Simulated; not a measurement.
# CuW: a trial structure relaxed

Where does CuW go from the start given, BeAu type (P2_13, No. 198)?

Method: DFT PBE, scalar-relativistic, plane waves, PAW.

1 further run of the same task is left out (it didn't finish).

## 1. Starting point

The structure is cubic, space group P2_13 (No. 198). Conventional cell: a = 4.820 Å, b = 4.820 Å, c = 4.820 Å, α = 90.00°, β = 90.00°, γ = 90.00°. Around Cu (site symmetry 3) lie 7 W at 2.55 to 2.61 Å. Around W (site symmetry 3) lie 7 Cu at 2.55 to 2.61 Å.

As a file:

```
Cu W
1.0
     4.81995    0.00000    0.00000
     0.00000    4.81995    0.00000
     0.00000    0.00000    4.81995
Cu W
4 4
Cartesian
  4.0680 4.0680 4.0680
  3.1619 0.7519 1.6581
  1.6581 3.1619 0.7519
  0.7519 1.6581 3.1619
  0.7230 0.7230 0.7230
  1.6870 4.0970 3.1330
  3.1330 1.6870 4.0970
  4.0970 3.1330 1.6870
```

## 2. A first look at the start

input.yaml reads:

```yaml
crystal:
  lattice:
    - [4.8199490843, 0.0, 0.0]
    - [0.0, 4.8199490843, 0.0]
    - [0.0, 0.0, 4.8199490843]
  atoms:
    - { symbol: Cu, position: [0.844, 0.844, 0.844] }
    - { symbol: Cu, position: [0.656, 0.156, 0.344] }
    - { symbol: Cu, position: [0.344, 0.656, 0.156] }
    - { symbol: Cu, position: [0.156, 0.344, 0.656] }
    - { symbol: W, position: [0.15, 0.15, 0.15] }
    - { symbol: W, position: [0.35, 0.85, 0.65] }
    - { symbol: W, position: [0.65, 0.35, 0.85] }
    - { symbol: W, position: [0.85, 0.65, 0.35] }
basis:
  ecutwfc: 420
kpoints:
  mp_grid: { grid: [4, 4, 4] }
hamiltonian:
  xc: pbe
scf:
  occupations: { method: gaussian, width: 0.1 }
  lower_state_search: "off"
output:
  forces: true
  stress: true
  eigenvalues: true
```

On the command line:

```bash
> dft run input.yaml --threads 1 --pin off --max-ram 2560MiB --backend cpu --events-out ev --progress --plain --runs-dir out
```

Log, shortened:

```text
Warning: RAYON_NUM_THREADS=1 ignored (pool sized by the plan → 1); use --threads N
[...]
Pseudopotentials: kind: paw
Pseudopotential: Cu, paw, valence charge 19, recommended cutoff 420 eV (normal), Cu.paw
Pseudopotential: W, paw, valence charge 14, recommended cutoff 420 eV (normal), W.paw
Functional definition: PBE
[...]
Crystal: 8 atoms, lattice volume = 111.977 Å³
Basis set: ecut = 420 eV, 2109 PW (Γ), exchange–correlation on 72×72×72 points (8 copies of the dense FFT grid, shifted against one another)
Bands: 80, of which v1, the nominal top of the filled ones, is band 66 counted from 1 (65 counted from 0)
Symmetry: 12 space group operations
Space group: P213 (ITA 198), of the structure as read, at distance tolerance 4.8e-5 Å
[...]
Entropy (-TS):   -0.029197 eV (-3.650 meV/atom)
Fermi energy:    19.830601 eV
[...]
--- Forces (eV/Å), atoms counted from 1 ---
  atom   1  Cu     0.29941582     0.29941582     0.29941582
  atom   2  Cu    -0.29941582    -0.29941582     0.29941582
  atom   3  Cu     0.29941582    -0.29941582    -0.29941582
  atom   4  Cu    -0.29941582     0.29941582    -0.29941582
  atom   5  W      0.43309304     0.43309304     0.43309304
  atom   6  W     -0.43309304    -0.43309304     0.43309304
  atom   7  W      0.43309304    -0.43309304    -0.43309304
  atom   8  W     -0.43309304     0.43309304    -0.43309304
[...]
--- Stress (GPa, compression-positive) ---
        5.348217       0.000000       0.000000
        0.000000       5.348217      -0.000000
       -0.000000       0.000000       5.348217
  P = ⅓ Tr σ = 5.3482 GPa (53.482 kbar)
--- Band table (eV; the first three rows and the last of 11) ---
[...]
```

Run time: 20 s. Hardware: 1 thread of an x86-64 CPU, shared host; peak memory 0.41 GiB.

The probe gives pressure 5.3 GPa, largest force 0.75 eV/Å, gap on this mesh none (metal). Stress or forces are large, so a loose relaxation on a coarse mesh comes first.

[end of part 1 of 4]
